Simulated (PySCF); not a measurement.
# C2H9AlS: core binding energies at several levels of theory, part 2 of 3

PySCF 2.14.0. Atoms count from 0. The steps go on from the part before.

## 6. Core-electron binding energies: PBE, X2C

What the job is given:

```
{"job": {"kind": "xps", "xc": "PBE"}, "charge": 0, "multiplicity": 1}
C     -0.433675     1.575861    -0.431436
S     -0.224488     0.343993     0.870695
C     -1.381860    -0.931710     0.332283
Al     1.923697    -0.660927     0.191964
H     -0.222532     1.131445    -1.414613
H     -1.451791     1.987335    -0.395378
H      0.292142     2.374657    -0.228500
H     -1.259820    -1.777685     1.022016
H     -2.410824    -0.552009     0.394349
H     -1.140181    -1.257544    -0.689444
H      2.857180     0.622000     0.417758
H      1.488975    -1.001137    -1.320890
H      1.969023    -1.871077     1.240698
```

Method: delta-SCF UKS PBE, pcX-2 on the ionised atom, pcseg-1 elsewhere, spin-free X2C.

The program printed:

```text
ground state, core basis on atom 0 (C), 140 functions
  cycle   1  E = -723.13883632  |g| = 3.59e-01
  cycle   2  E = -723.11745608  |g| = 4.80e-01
  cycle   3  E = -723.17740859  |g| = 8.01e-02
  cycle   4  E = -723.17950958  |g| = 1.48e-02
  cycle   5  E = -723.17957763  |g| = 4.46e-03
  cycle   6  E = -723.17958380  |g| = 1.66e-03
  cycle   7  E = -723.17958416  |g| = 3.20e-04
  E(ground) = -723.17920079 Eh
hole in C 1s of atom 0
  cycle   1  E = -711.91712213  |g| = 1.52e+00
  cycle   2  E = -707.74025222  |g| = 2.84e+00
  cycle   3  E = -712.20331724  |g| = 5.72e-01
  cycle   4  E = -712.13085358  |g| = 6.52e-01
  cycle   5  E = -712.47193330  |g| = 1.08e-01
  cycle   6  E = -712.47871574  |g| = 7.21e-02
  cycle   7  E = -712.48240493  |g| = 1.06e-02
  cycle   8  E = -712.48248662  |g| = 2.43e-03
  cycle   9  E = -712.48249193  |g| = 7.75e-04
  cycle  10  E = -712.48249164  |g| = 3.20e-04
  E(ion) = -712.48228305 Eh   <S^2> = 0.7633   hole on atom = 1.000   binding energy = 291.078 eV
ground state, core basis on atom 1 (S), 151 functions
  cycle   1  E = -723.31954566  |g| = 3.54e-01
  cycle   2  E = -723.31952824  |g| = 5.07e-02
  cycle   3  E = -723.31926763  |g| = 5.14e-02
  cycle   4  E = -723.31981333  |g| = 1.13e-02
  cycle   5  E = -723.31984647  |g| = 3.17e-03
  cycle   6  E = -723.31985071  |g| = 3.79e-04
  E(ground) = -723.31985389 Eh
hole in S 1s of atom 1
  cycle   1  E = -631.17642828  |g| = 5.17e+00
  cycle   2  E = -627.10566190  |g| = 3.25e+00
  cycle   3  E = -613.00264521  |g| = 3.90e+00
  cycle   4  E = -632.15570319  |g| = 6.37e-01
  cycle   5  E = -632.25471579  |g| = 4.90e-01
  cycle   6  E = -632.38191731  |g| = 1.36e-01
  cycle   7  E = -632.39072764  |g| = 3.76e-02
  cycle   8  E = -632.39173349  |g| = 9.17e-03
  cycle   9  E = -632.39177585  |g| = 1.60e-03
  cycle  10  E = -632.39177849  |g| = 3.62e-04
  E(ion) = -632.39181303 Eh   <S^2> = 0.7512   hole on atom = 1.000   binding energy = 2474.278 eV
hole in S 2p of atom 1
  cycle   1  E = -716.63974354  |g| = 1.54e+00
  cycle   2  E = -712.62840920  |g| = 2.48e+00
  cycle   3  E = -716.47001833  |g| = 9.18e-01
  cycle   4  E = -717.05162177  |g| = 1.84e-01
  cycle   5  E = -717.05175513  |g| = 2.09e-01
  cycle   6  E = -717.07584070  |g| = 2.42e-02
  cycle   7  E = -717.07629800  |g| = 8.18e-03
  cycle   8  E = -717.07633365  |g| = 2.37e-03
  cycle   9  E = -717.07633723  |g| = 3.65e-04
  E(ion) = -717.07638313 Eh   <S^2> = 0.7513   hole on atom = 1.001   binding energy = 169.893 eV
  2p3/2 = 169.617 eV   2p1/2 = 170.858 eV
ground state, core basis on atom 3 (Al), 151 functions
  cycle   1  E = -723.22076540  |g| = 2.26e-01
  cycle   2  E = -723.22076960  |g| = 3.62e-02
  cycle   3  E = -723.22069252  |g| = 3.39e-02
  cycle   4  E = -723.22091161  |g| = 9.25e-03
  cycle   5  E = -723.22093287  |g| = 9.41e-04
  cycle   6  E = -723.22093427  |g| = 2.25e-04
  E(ground) = -723.22074013 Eh
hole in Al 1s of atom 3
  cycle   1  E = -664.76024857  |g| = 4.04e+00
  cycle   2  E = -664.67883836  |g| = 2.23e+00
  cycle   3  E = -665.44517853  |g| = 6.98e-01
  cycle   4  E = -665.69440615  |g| = 3.78e-01
  cycle   5  E = -665.79213615  |g| = 9.02e-02
  cycle   6  E = -665.79677975  |g| = 3.06e-02
  cycle   7  E = -665.79737535  |g| = 8.19e-03
  cycle   8  E = -665.79741439  |g| = 2.56e-03
  cycle   9  E = -665.79741805  |g| = 7.92e-04
  cycle  10  E = -665.79741781  |g| = 7.18e-05
  E(ion) = -665.79717188 Eh   <S^2> = 0.7516   hole on atom = 1.000   binding energy = 1562.575 eV
hole in Al 2p of atom 3
  cycle   1  E = -720.03687630  |g| = 1.08e+00
  cycle   2  E = -719.85454757  |g| = 1.06e+00
  cycle   3  E = -720.27185163  |g| = 2.55e-01
  cycle   4  E = -720.31621085  |g| = 1.07e-01
  cycle   5  E = -720.32316417  |g| = 3.11e-02
  cycle   6  E = -720.32384226  |g| = 5.87e-03
  cycle   7  E = -720.32386293  |g| = 1.98e-03
  cycle   8  E = -720.32386530  |g| = 9.10e-04
  cycle   9  E = -720.32386629  |g| = 9.63e-05
  E(ion) = -720.32362750 Eh   <S^2> = 0.7522   hole on atom = 1.003   binding energy = 78.834 eV
  2p3/2 = 78.559 eV   2p1/2 = 79.011 eV
```

Wall time 15 s (1 thread of Arm Neoverse V2, shared host); peak memory 0.57 GiB.

The holes in one table. −ε is the ground-state orbital energy:

```
       hole  stands for                 environment  ΔSCF (eV; 2p as the shell's mean)  −ε (eV)   ⟨S²⟩
  C1s on C0      C0, C2   methyl carbon bonded to S                             291.08    270.6  0.763
  S1s on S1          S1    sulfur bonded to 2 C, Al                            2474.28   2404.3  0.751
  S2p on S1          S1    sulfur bonded to 2 C, Al                             170.03    156.1  0.751
Al1s on Al3         Al3  aluminium bonded to S, 3 H                            1562.57   1508.3  0.752
Al2p on Al3         Al3  aluminium bonded to S, 3 H                              78.71     67.6  0.752
```

Each hole run stands for the others of its class of like atoms.

With the spin-orbit splitting: S1 2p3/2 169.62, 2p1/2 170.86 eV; Al3 2p3/2 78.56, 2p1/2 79.01 eV. The table gives each 2p level as the mean over the whole 2p shell (two parts 2p3/2, one part 2p1/2), which differs a little from the single hole in the log.

## 7. X-ray photoelectron lines: HF, X2C

Settings changed since step 6:

```diff
@@ -1,2 +1,2 @@
-{"job": {"kind": "xps", "xc": "PBE"}, "charge": 0, "multiplicity": 1}
+{"job": {"kind": "xps", "xc": "HF"}, "charge": 0, "multiplicity": 1}
 C     -0.433675     1.575861    -0.431436
```

Level: delta-SCF UKS HF, pcX-2 on the ionised atom, pcseg-1 elsewhere, spin-free X2C.

The program printed:

```text
ground state, core basis on atom 0 (C), 140 functions
  cycle   1  E = -721.69926055  |g| = 3.84e-01
  cycle   2  E = -721.75344964  |g| = 1.62e-01
  cycle   3  E = -721.76060420  |g| = 4.20e-02
  cycle   4  E = -721.76145654  |g| = 5.60e-03
  cycle   5  E = -721.76147683  |g| = 1.84e-03
  cycle   6  E = -721.76147900  |g| = 5.91e-04
  cycle   7  E = -721.76147925  |g| = 1.14e-04
  E(ground) = -721.76147925 Eh
hole in C 1s of atom 0
  cycle   1  E = -710.46912668  |g| = 1.49e+00
  cycle   2  E = -710.79994075  |g| = 8.17e-01
  cycle   3  E = -711.02494267  |g| = 1.15e-01
  cycle   4  E = -711.03108086  |g| = 2.42e-02
  cycle   5  E = -711.03180652  |g| = 1.55e-02
  cycle   6  E = -711.03233905  |g| = 8.52e-03
  cycle   7  E = -711.03255519  |g| = 3.36e-03
  cycle   8  E = -711.03258885  |g| = 1.35e-03
  cycle   9  E = -711.03259411  |g| = 6.80e-04
  cycle  10  E = -711.03259564  |g| = 3.48e-04
  E(ion) = -711.03259564 Eh   <S^2> = 0.7978   hole on atom = 1.000   binding energy = 291.948 eV
ground state, core basis on atom 1 (S), 151 functions
  cycle   1  E = -721.90225226  |g| = 9.94e-02
  cycle   2  E = -721.90251570  |g| = 9.77e-03
  cycle   3  E = -721.90253309  |g| = 3.16e-03
  cycle   4  E = -721.90253613  |g| = 1.07e-03
  cycle   5  E = -721.90253680  |g| = 3.25e-04
  E(ground) = -721.90253680 Eh
hole in S 1s of atom 1
  cycle   1  E = -629.60934588  |g| = 5.05e+00
  cycle   2  E = -630.62991559  |g| = 1.16e+00
  cycle   3  E = -630.78506824  |g| = 1.48e-01
  cycle   4  E = -630.79244249  |g| = 3.16e-02
  cycle   5  E = -630.79289638  |g| = 6.10e-03
  cycle   6  E = -630.79294214  |g| = 2.97e-03
  cycle   7  E = -630.79295554  |g| = 1.50e-03
  cycle   8  E = -630.79296145  |g| = 6.81e-04
  cycle   9  E = -630.79296290  |g| = 2.22e-04
  E(ion) = -630.79296290 Eh   <S^2> = 0.7544   hole on atom = 1.000   binding energy = 2479.218 eV
hole in S 2p of atom 1
  cycle   1  E = -715.21589431  |g| = 1.49e+00
  cycle   2  E = -715.56940519  |g| = 5.65e-01
  cycle   3  E = -715.64129412  |g| = 4.10e-02
  cycle   4  E = -715.64255625  |g| = 1.76e-02
  cycle   5  E = -715.64283254  |g| = 7.74e-03
  cycle   6  E = -715.64294608  |g| = 4.36e-03
  cycle   7  E = -715.64299356  |g| = 2.06e-03
  cycle   8  E = -715.64300688  |g| = 6.48e-04
  cycle   9  E = -715.64300792  |g| = 1.79e-04
  E(ion) = -715.64300792 Eh   <S^2> = 0.7657   hole on atom = 1.001   binding energy = 170.330 eV
  2p3/2 = 169.918 eV   2p1/2 = 171.102 eV
ground state, core basis on atom 3 (Al), 151 functions
  cycle   1  E = -721.80446878  |g| = 6.33e-02
  cycle   2  E = -721.80467479  |g| = 6.54e-03
  cycle   3  E = -721.80468921  |g| = 1.92e-03
  cycle   4  E = -721.80469109  |g| = 7.11e-04
  cycle   5  E = -721.80469146  |g| = 1.56e-04
  E(ground) = -721.80469146 Eh
hole in Al 1s of atom 3
  cycle   1  E = -663.25512185  |g| = 3.96e+00
  cycle   2  E = -664.17099279  |g| = 9.62e-01
  cycle   3  E = -664.25248299  |g| = 6.29e-02
  cycle   4  E = -664.25337999  |g| = 1.21e-02
  cycle   5  E = -664.25346238  |g| = 4.18e-03
  cycle   6  E = -664.25348299  |g| = 1.93e-03
  cycle   7  E = -664.25349190  |g| = 1.18e-03
  cycle   8  E = -664.25349700  |g| = 4.33e-04
  E(ion) = -664.25349700 Eh   <S^2> = 0.7546   hole on atom = 1.000   binding energy = 1566.048 eV
hole in Al 2p of atom 3
  cycle   1  E = -718.64623474  |g| = 1.06e+00
  cycle   2  E = -718.90340203  |g| = 3.30e-01
  cycle   3  E = -718.91998621  |g| = 2.53e-02
  cycle   4  E = -718.92034222  |g| = 8.92e-03
  cycle   5  E = -718.92042831  |g| = 4.42e-03
  cycle   6  E = -718.92047704  |g| = 2.69e-03
  cycle   7  E = -718.92050446  |g| = 1.26e-03
  cycle   8  E = -718.92051107  |g| = 3.86e-04
  E(ion) = -718.92051107 Eh   <S^2> = 0.7599   hole on atom = 1.003   binding energy = 78.483 eV
  2p3/2 = 78.310 eV   2p1/2 = 78.711 eV
```

Wall time 15 s (1 thread of Arm Neoverse V2, shared host); peak memory 0.51 GiB.

The holes in one table. −ε is the ground-state orbital energy:

```
       hole  stands for                 environment  ΔSCF (eV; 2p as the shell's mean)  −ε (eV)   ⟨S²⟩
  C1s on C0      C0, C2   methyl carbon bonded to S                             291.95    307.3  0.798
  S1s on S1          S1    sulfur bonded to 2 C, Al                            2479.22   2511.4  0.754
  S2p on S1          S1    sulfur bonded to 2 C, Al                             170.31    181.9  0.766
Al1s on Al3         Al3  aluminium bonded to S, 3 H                            1566.05   1593.2  0.755
Al2p on Al3         Al3  aluminium bonded to S, 3 H                              78.44     85.9  0.760
```

Each hole run stands for the others of its class of like atoms.

With the spin-orbit splitting: S1 2p3/2 169.92, 2p1/2 171.10 eV; Al3 2p3/2 78.31, 2p1/2 78.71 eV. The table gives each 2p level as the mean over the whole 2p shell (two parts 2p3/2, one part 2p1/2), which differs a little from the single hole in the log.

## 8. Core-electron binding energies: SCAN, X2C

Settings changed since step 7:

```diff
@@ -1,2 +1,2 @@
-{"job": {"kind": "xps", "xc": "HF"}, "charge": 0, "multiplicity": 1}
+{"job": {"kind": "xps", "basis": "pcX-1"}, "charge": 0, "multiplicity": 1}
 C     -0.433675     1.575861    -0.431436
```

Method: delta-SCF UKS SCAN, pcX-1 on the ionised atom, pcseg-1 elsewhere, spin-free X2C.

The program printed:

```text
ground state, core basis on atom 0 (C), 119 functions
  cycle   1  E = -723.51869423  |g| = 3.19e-01
  cycle   2  E = -723.51890180  |g| = 3.45e-01
  cycle   3  E = -723.54932504  |g| = 6.91e-02
  cycle   4  E = -723.55077315  |g| = 1.46e-02
  cycle   5  E = -723.55083539  |g| = 4.34e-03
  cycle   6  E = -723.55084306  |g| = 1.55e-03
  cycle   7  E = -723.55084459  |g| = 3.99e-04
  E(ground) = -723.59944292 Eh
hole in C 1s of atom 0
  cycle   1  E = -712.25161434  |g| = 1.50e+00
  cycle   2  E = -709.83922993  |g| = 2.30e+00
  cycle   3  E = -712.57205311  |g| = 5.85e-01
  cycle   4  E = -712.77525391  |g| = 2.70e-01
  cycle   5  E = -712.81305817  |g| = 1.13e-01
  cycle   6  E = -712.81927552  |g| = 2.70e-02
  cycle   7  E = -712.81970415  |g| = 7.46e-03
  cycle   8  E = -712.81973917  |g| = 3.64e-03
  cycle   9  E = -712.81975112  |g| = 1.46e-03
  cycle  10  E = -712.81975459  |g| = 5.54e-04
  cycle  11  E = -712.81975479  |g| = 1.82e-04
  E(ion) = -712.86943751 Eh   <S^2> = 0.7743   hole on atom = 1.000   binding energy = 291.978 eV
ground state, core basis on atom 1 (S), 131 functions
  cycle   1  E = -723.69689179  |g| = 2.63e-01
  cycle   2  E = -723.69640450  |g| = 6.50e-02
  cycle   3  E = -723.69562849  |g| = 8.48e-02
  cycle   4  E = -723.69756369  |g| = 4.28e-03
  cycle   5  E = -723.69756605  |g| = 2.53e-03
  cycle   6  E = -723.69756880  |g| = 3.59e-04
  E(ground) = -723.73021407 Eh
hole in S 1s of atom 1
  cycle   1  E = -631.40977898  |g| = 5.08e+00
  cycle   2  E = -629.13595250  |g| = 2.75e+00
  cycle   3  E = -621.00376012  |g| = 3.03e+00
  cycle   4  E = -632.59968534  |g| = 1.99e-01
  cycle   5  E = -632.61524030  |g| = 1.15e-01
  cycle   6  E = -632.62318611  |g| = 4.13e-02
  cycle   7  E = -632.62402607  |g| = 1.65e-02
  cycle   8  E = -632.62415695  |g| = 4.66e-03
  cycle   9  E = -632.62416975  |g| = 7.30e-04
  cycle  10  E = -632.62416869  |g| = 2.76e-04
  E(ion) = -632.65040676 Eh   <S^2> = 0.7516   hole on atom = 1.000   binding energy = 2478.408 eV
hole in S 2p of atom 1
  cycle   1  E = -716.96738573  |g| = 1.52e+00
  cycle   2  E = -715.37996159  |g| = 1.81e+00
  cycle   3  E = -717.14499775  |g| = 6.06e-01
  cycle   4  E = -717.39831048  |g| = 1.22e-01
  cycle   5  E = -717.40143310  |g| = 1.10e-01
  cycle   6  E = -717.40799385  |g| = 1.61e-02
  cycle   7  E = -717.40817039  |g| = 4.87e-03
  cycle   8  E = -717.40818578  |g| = 1.65e-03
  cycle   9  E = -717.40818936  |g| = 6.86e-04
  cycle  10  E = -717.40819085  |g| = 2.43e-04
  E(ion) = -717.44948205 Eh   <S^2> = 0.7531   hole on atom = 1.001   binding energy = 170.907 eV
  2p3/2 = 170.694 eV   2p1/2 = 171.943 eV
ground state, core basis on atom 3 (Al), 131 functions
  cycle   1  E = -723.62633270  |g| = 1.59e-01
  cycle   2  E = -723.62598194  |g| = 6.52e-02
  cycle   3  E = -723.62622317  |g| = 4.99e-02
  cycle   4  E = -723.62694095  |g| = 8.99e-03
  cycle   5  E = -723.62696034  |g| = 1.86e-03
  cycle   6  E = -723.62696066  |g| = 1.38e-04
  E(ground) = -723.63907966 Eh
hole in Al 1s of atom 3
  cycle   1  E = -665.08286722  |g| = 3.97e+00
  cycle   2  E = -665.33255425  |g| = 1.94e+00
  cycle   3  E = -665.88738162  |g| = 5.38e-01
  cycle   4  E = -666.03436602  |g| = 2.84e-01
  cycle   5  E = -666.08967966  |g| = 6.33e-02
  cycle   6  E = -666.09186374  |g| = 2.22e-02
  cycle   7  E = -666.09214089  |g| = 7.98e-03
  cycle   8  E = -666.09217380  |g| = 2.73e-03
  cycle   9  E = -666.09217904  |g| = 7.12e-04
  cycle  10  E = -666.09217782  |g| = 9.99e-05
  E(ion) = -666.10835412 Eh   <S^2> = 0.7522   hole on atom = 1.000   binding energy = 1565.491 eV
hole in Al 2p of atom 3
  cycle   1  E = -720.41768352  |g| = 1.06e+00
  cycle   2  E = -720.38481972  |g| = 8.93e-01
  cycle   3  E = -720.66766488  |g| = 2.10e-01
  cycle   4  E = -720.69637348  |g| = 8.69e-02
  cycle   5  E = -720.70069688  |g| = 2.63e-02
  cycle   6  E = -720.70112284  |g| = 8.23e-03
  cycle   7  E = -720.70115424  |g| = 3.69e-03
  cycle   8  E = -720.70116125  |g| = 7.28e-04
  cycle   9  E = -720.70116202  |g| = 1.80e-04
  E(ion) = -720.72011386 Eh   <S^2> = 0.7521   hole on atom = 1.003   binding energy = 79.429 eV
  2p3/2 = 79.029 eV   2p1/2 = 79.550 eV
```

Run time: 21 s. Hardware: 1 thread of Arm Neoverse V2, shared host; peak memory 0.51 GiB.

The holes in one table. −ε is the ground-state orbital energy:

```
       hole  stands for                 environment  ΔSCF (eV; 2p as the shell's mean)  −ε (eV)   ⟨S²⟩
  C1s on C0      C0, C2   methyl carbon bonded to S                             291.98    275.1  0.774
  S1s on S1          S1    sulfur bonded to 2 C, Al                            2478.41   2416.3  0.752
  S2p on S1          S1    sulfur bonded to 2 C, Al                             171.11    159.5  0.753
Al1s on Al3         Al3  aluminium bonded to S, 3 H                            1565.49   1517.0  0.752
Al2p on Al3         Al3  aluminium bonded to S, 3 H                              79.20     69.6  0.752
```

Each hole run stands for the others of its class of like atoms.

With the spin-orbit splitting: S1 2p3/2 170.69, 2p1/2 171.94 eV; Al3 2p3/2 79.03, 2p1/2 79.55 eV. The table gives each 2p level as the mean over the whole 2p shell (two parts 2p3/2, one part 2p1/2), which differs a little from the single hole in the log.

## 9. X-ray photoelectron lines: SCAN, X2C

Settings changed since step 8:

```diff
@@ -1,2 +1,2 @@
-{"job": {"kind": "xps", "basis": "pcX-1"}, "charge": 0, "multiplicity": 1}
+{"job": {"kind": "xps", "basis": "def2-TZVP"}, "charge": 0, "multiplicity": 1}
 C     -0.433675     1.575861    -0.431436
```

Method: delta-SCF UKS SCAN, def2-TZVP on the ionised atom, pcseg-1 elsewhere, spin-free X2C.

The program printed:

```text
ground state, core basis on atom 0 (C), 126 functions
  cycle   1  E = -723.53643214  |g| = 3.26e-01
  cycle   2  E = -723.53531429  |g| = 3.60e-01
  cycle   3  E = -723.56843657  |g| = 6.97e-02
  cycle   4  E = -723.56991100  |g| = 1.56e-02
  cycle   5  E = -723.56998421  |g| = 5.02e-03
  cycle   6  E = -723.56999109  |g| = 2.01e-03
  cycle   7  E = -723.56999323  |g| = 4.65e-04
  E(ground) = -723.61906344 Eh
hole in C 1s of atom 0
  cycle   1  E = -712.26924805  |g| = 1.47e+00
  cycle   2  E = -709.70343086  |g| = 2.23e+00
  cycle   3  E = -712.54665844  |g| = 6.13e-01
  cycle   4  E = -712.78298449  |g| = 2.67e-01
  cycle   5  E = -712.81672641  |g| = 1.22e-01
  cycle   6  E = -712.82428300  |g| = 2.84e-02
  cycle   7  E = -712.82476285  |g| = 7.30e-03
  cycle   8  E = -712.82480067  |g| = 4.10e-03
  cycle   9  E = -712.82481611  |g| = 1.65e-03
  cycle  10  E = -712.82482010  |g| = 6.78e-04
  cycle  11  E = -712.82481983  |g| = 2.30e-04
  E(ion) = -712.87445777 Eh   <S^2> = 0.7734   hole on atom = 1.000   binding energy = 292.376 eV
ground state, core basis on atom 1 (S), 128 functions
  cycle   1  E = -723.59206824  |g| = 4.34e-02
  cycle   2  E = -723.59171387  |g| = 5.34e-02
  cycle   3  E = -723.59250378  |g| = 8.26e-03
  cycle   4  E = -723.59251684  |g| = 2.33e-03
  cycle   5  E = -723.59251687  |g| = 6.19e-04
  cycle   6  E = -723.59251624  |g| = 2.08e-04
  E(ground) = -723.62801796 Eh
hole in S 1s of atom 1
  cycle   1  E = -631.28742236  |g| = 3.45e+00
  cycle   2  E = -627.87220307  |g| = 2.68e+00
  cycle   3  E = -621.46703118  |g| = 2.87e+00
  cycle   4  E = -632.31707591  |g| = 2.68e-01
  cycle   5  E = -632.35293556  |g| = 1.49e-01
  cycle   6  E = -632.36437767  |g| = 8.09e-02
  cycle   7  E = -632.36798466  |g| = 1.91e-02
  cycle   8  E = -632.36819035  |g| = 6.00e-03
  cycle   9  E = -632.36820999  |g| = 1.39e-03
  cycle  10  E = -632.36821127  |g| = 3.68e-04
  E(ion) = -632.39870892 Eh   <S^2> = 0.7516   hole on atom = 1.000   binding energy = 2482.476 eV
hole in S 2p of atom 1
  cycle   1  E = -716.85934164  |g| = 1.47e+00
  cycle   2  E = -713.70382654  |g| = 2.25e+00
  cycle   3  E = -716.92730538  |g| = 7.04e-01
  cycle   4  E = -717.27737463  |g| = 1.60e-01
  cycle   5  E = -717.28133821  |g| = 1.47e-01
  cycle   6  E = -717.29349220  |g| = 1.78e-02
  cycle   7  E = -717.29373623  |g| = 6.77e-03
  cycle   8  E = -717.29376290  |g| = 2.65e-03
  cycle   9  E = -717.29376738  |g| = 8.18e-04
  cycle  10  E = -717.29377006  |g| = 3.61e-04
  E(ion) = -717.33788144 Eh   <S^2> = 0.7534   hole on atom = 1.001   binding energy = 171.163 eV
  2p3/2 = 170.947 eV   2p1/2 = 172.174 eV
ground state, core basis on atom 3 (Al), 128 functions
  cycle   1  E = -723.59025859  |g| = 4.27e-02
  cycle   2  E = -723.59013351  |g| = 4.14e-02
  cycle   3  E = -723.59049764  |g| = 1.17e-02
  cycle   4  E = -723.59053181  |g| = 5.97e-04
  cycle   5  E = -723.59053203  |g| = 3.20e-04
  E(ground) = -723.60386340 Eh
hole in Al 1s of atom 3
  cycle   1  E = -665.03311394  |g| = 2.89e+00
  cycle   2  E = -665.28478117  |g| = 1.62e+00
  cycle   3  E = -665.80610045  |g| = 4.28e-01
  cycle   4  E = -665.93114040  |g| = 1.86e-01
  cycle   5  E = -665.95336965  |g| = 4.88e-02
  cycle   6  E = -665.95487906  |g| = 1.22e-02
  cycle   7  E = -665.95495760  |g| = 5.15e-03
  cycle   8  E = -665.95497239  |g| = 1.56e-03
  cycle   9  E = -665.95497363  |g| = 4.10e-04
  E(ion) = -665.97212467 Eh   <S^2> = 0.7519   hole on atom = 1.000   binding energy = 1568.239 eV
hole in Al 2p of atom 3
  cycle   1  E = -720.38063045  |g| = 1.04e+00
  cycle   2  E = -720.36214169  |g| = 8.20e-01
  cycle   3  E = -720.61993350  |g| = 2.23e-01
  cycle   4  E = -720.65542265  |g| = 6.84e-02
  cycle   5  E = -720.65805115  |g| = 2.17e-02
  cycle   6  E = -720.65834957  |g| = 6.71e-03
  cycle   7  E = -720.65837527  |g| = 2.52e-03
  cycle   8  E = -720.65837670  |g| = 8.03e-04
  cycle   9  E = -720.65837805  |g| = 1.59e-04
  E(ion) = -720.67889770 Eh   <S^2> = 0.7522   hole on atom = 1.003   binding energy = 79.592 eV
  2p3/2 = 79.203 eV   2p1/2 = 79.714 eV
```

It took 23 s on 1 thread of Arm Neoverse V2, shared host; peak memory 0.51 GiB.

Binding energies by hole, beside the orbital energy of the ground state; the difference holds orbital relaxation and, for a density functional, its self-interaction error:

```
       hole  stands for                 environment  ΔSCF (eV; 2p as the shell's mean)  −ε (eV)   ⟨S²⟩
  C1s on C0      C0, C2   methyl carbon bonded to S                             292.38    275.1  0.773
  S1s on S1          S1    sulfur bonded to 2 C, Al                            2482.48   2417.4  0.752
  S2p on S1          S1    sulfur bonded to 2 C, Al                             171.36    159.6  0.753
Al1s on Al3         Al3  aluminium bonded to S, 3 H                            1568.24   1517.7  0.752
Al2p on Al3         Al3  aluminium bonded to S, 3 H                              79.37     69.6  0.752
```

Each hole run stands for the others of its class of like atoms.

With the spin-orbit splitting: S1 2p3/2 170.95, 2p1/2 172.17 eV; Al3 2p3/2 79.20, 2p1/2 79.71 eV. The table gives each 2p level as the mean over the whole 2p shell (two parts 2p3/2, one part 2p1/2), which differs a little from the single hole in the log.

[end of part 2 of 3]
